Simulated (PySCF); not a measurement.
**PBE0/STO-3G run of [SiCl3]+ (SMILES Cl[Si+](Cl)Cl)**

Aim: the energy change on altering one bond length of [SiCl3]+ at PBE0/STO-3G, from 2 runs. 

Program for the calculation: PySCF 2.14.0.

8 further runs of the same task are left out: 1 that didn't finish, 7 set aside as unsound or not needed.

### Step 1. Starting point

[SiCl3]+ has 4 atoms, charge +1, and is taken as a singlet. As SMILES, `Cl[Si+](Cl)Cl`. The coordinates come from a PBE0-D4/def2-TZVP relaxation.

Bond lengths: Cl1–Si2 1.947 Å, Si2–Cl3 1.947 Å, Si2–Cl4 1.947 Å. Angles: Cl1–Si2–Cl3 120.0°, Cl1–Si2–Cl4 120.0°, Cl3–Si2–Cl4 120.0°.

### Step 2. The energy at PBE0/STO-3G

run.py

```python
# Cl[Si+](Cl)Cl
from pyscf import gto, dft

molecule = gto.Mole()
molecule.atom = '''
Cl    -2.940414    -1.175977     1.872530
Si     0.000000    -0.000189    -0.000189
Cl     3.348595    -1.265361     0.849432
Cl    -0.408181     2.441526    -2.721773
'''
molecule.basis = 'sto-3g'
molecule.max_memory = 1860
molecule.charge = 1
molecule.unit = 'bohr'
molecule.verbose = 3
molecule.build()

ks = dft.RKS(molecule, xc='pbe0')
ks.conv_tol = 1e-10
ks.grids.level = 5
ks.kernel()
if not ks.converged:
    ks = ks.newton().run(ks.mo_coeff, ks.mo_occ)

e_final = ks.e_tot
print(f'total energy: {e_final:.8f} hartree')
```

Launch:

```bash
OMP_NUM_THREADS=1 python run.py
```

Log:

```text
converged SCF energy = -1651.00367473234
total energy: -1651.00367473 hartree
```

Wall time 4.5 s (1 thread of Arm Neoverse V1, shared host); peak memory 0.27 GiB.

### Step 3. The distorted shape at the same level

calc.py

```python
from pyscf import gto, dft

system = gto.M(
    atom='''
Cl      -1.448003      -1.268333       1.710982
Si       0.107997      -0.646133       0.719982
Cl       1.879997      -1.315633       1.169582
Cl      -0.216000       1.292000      -1.440300
''',
    charge=1,
    basis='sto-3g',
    max_memory=1860,
    spin=0,
    verbose=3,
)

ks = dft.RKS(system)
ks.xc = 'pbe0'
ks.grids.level = 5
ks.conv_tol = 1e-10
ks.kernel()
if not ks.converged:
    ks = ks.newton().run(ks.mo_coeff, ks.mo_occ)

energy = ks.e_tot
print(f'total energy: {energy:.8f} hartree')
```

Launch:

```bash
OMP_NUM_THREADS=1 python calc.py
```

Log:

```text
converged SCF energy = -1650.89195456898
total energy: -1650.89195457 hartree
```

Run time: 6.6 s. Hardware: 1 thread of Arm Neoverse V1, shared host; peak memory 0.27 GiB.

### Step 4. Summary of results

Level: PBE0/STO-3G.

| quantity | value |
| --- | --- |
| first shape: total energy | -1651.00367 Eh |
| first shape: HOMO energy | -15.18 eV |
| first shape: LUMO energy | -8.08 eV |
| first shape: HOMO–LUMO gap | 7.10 eV |
| distorted shape: total energy | -1650.89195 Eh |
| distorted shape: HOMO energy | -12.84 eV |
| distorted shape: LUMO energy | -10.37 eV |
| distorted shape: HOMO–LUMO gap | 2.48 eV |
| energy change with the Si2–Cl4 bond stretched from 1.947 to 2.920 Å | 3.040 eV |

With the Si2–Cl4 bond stretched from 1.947 to 2.920 Å the energy rises by 3.04 eV (293 kJ/mol). The first shape isn't relaxed at this level, so the change isn't measured from a minimum. The minimal basis adds a large error of its own.
